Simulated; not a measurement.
# Ti3InC: the cost of one run

Program: an electronic-structure code. Level of theory: DFT PBEsol, scalar-relativistic, plane waves, PAW. These are calculated values, not measurements.

6 further runs of the same task are left out: 6 set aside as unsound or not needed.

## (1) The starting structure

Symmetry: Pm-3m, No. 221, cubic system. The conventional cell has a = 4.236 Å, b = 4.236 Å, c = 4.236 Å, α = 90.00°, β = 90.00°, γ = 90.00°. Around Ti (site symmetry 4/mmm) lie 2 C at 2.12 Å. In (site symmetry m-3m) has 12 Ti at 2.99 Å as nearest neighbours. C (site symmetry m-3m) has 6 Ti at 2.12 Å as nearest neighbours.

Structure file:

```cif
data_structure
_symmetry_space_group_name_H-M 'P 1'
_symmetry_Int_Tables_number 1
_cell_length_a 4.2356
_cell_length_b 4.2356
_cell_length_c 4.2356
_cell_angle_alpha 90.000
_cell_angle_beta 90.000
_cell_angle_gamma 90.000
_cell_volume 75.99
loop_
_atom_site_label
_atom_site_type_symbol
_atom_site_fract_x
_atom_site_fract_y
_atom_site_fract_z
_atom_site_occupancy
Ti1 Ti 0.50000 0.50000 0.00000 1
Ti2 Ti 0.50000 0.00000 0.50000 1
Ti3 Ti 0.00000 0.50000 0.50000 1
In1 In 0.00000 0.00000 0.00000 1
C1 C 0.50000 0.50000 0.50000 1
```

Source of the structure: the Materials Project (structure only).

## (7) Plan of the scan

The energy is mapped over two normal modes frozen in (zone-centre modes of the cell shown).

- amplitude of mode 4 (169 cm⁻¹), largest displacement: 11 values from −0.147 to 0.147 Å
- amplitude of mode 10 (269 cm⁻¹), largest displacement: 11 values from −0.122 to 0.122 Å

Nothing else is relaxed (the cell and all other modes fixed). Energies count from the relaxed high-symmetry cell. Points are written as (first, second).

Displacement patterns for an amplitude of 1 (Å):

| atom | x1 | y1 | z1 | x2 | y2 | z2 |
| --- | --- | --- | --- | --- | --- | --- |
| Ti1 | 0.444 | 0.000 | 0.000 | 1.000 | 0.000 | 0.000 |
| Ti2 | 0.444 | 0.000 | 0.000 | -1.000 | 0.000 | 0.000 |
| Ti3 | 1.000 | 0.000 | 0.000 | 0.000 | 0.000 | 0.000 |
| In4 | -0.882 | 0.000 | 0.000 | 0.000 | 0.000 | 0.000 |
| C5 | 0.902 | 0.000 | 0.000 | 0.000 | 0.000 | 0.000 |

(The set-up runs are not shown.)

## (8) The run at (−0.059 Å, −0.122 Å)

Contents of input.yaml:

```yaml
crystal:
  lattice:
    - [4.1989175533, 0.0, 0.0]
    - [0.0, 4.1989175533, 0.0]
    - [0.0, 0.0, 4.1989175533]
  atoms:
    - { symbol: Ti, position: [0.4647238978, 0.5, 0.0] }
    - { symbol: Ti, position: [0.5228341123, 0.0, 0.5] }
    - { symbol: Ti, position: [-0.0140036091, 0.5, 0.5] }
    - { symbol: In, position: [0.0123467703, 0.0, 0.0] }
    - { symbol: C, position: [0.4873649163, 0.5, 0.5] }
basis:
  ecutwfc: 520.0
kpoints:
  mp_grid: { grid: [10, 10, 10] }
hamiltonian:
  xc: pbesol
scf:
  occupations: { method: gaussian, width: 0.15 }
output:
  forces: true
  stress: true
  eigenvalues: true
  write_density: true
  write_potential: true
  elf: true
  volumetric_format: npy
```

Started as:

```sh
dft run input.yaml --threads 4 --pin off --max-ram 8192MiB --backend cpu --events-out ev --progress --plain --runs-dir out
```

Q: Estimate wall time and peak memory on 4 threads of Intel Xeon at 2.70GHz, shared host.

About 26 s, with a peak of 0.83 GiB.
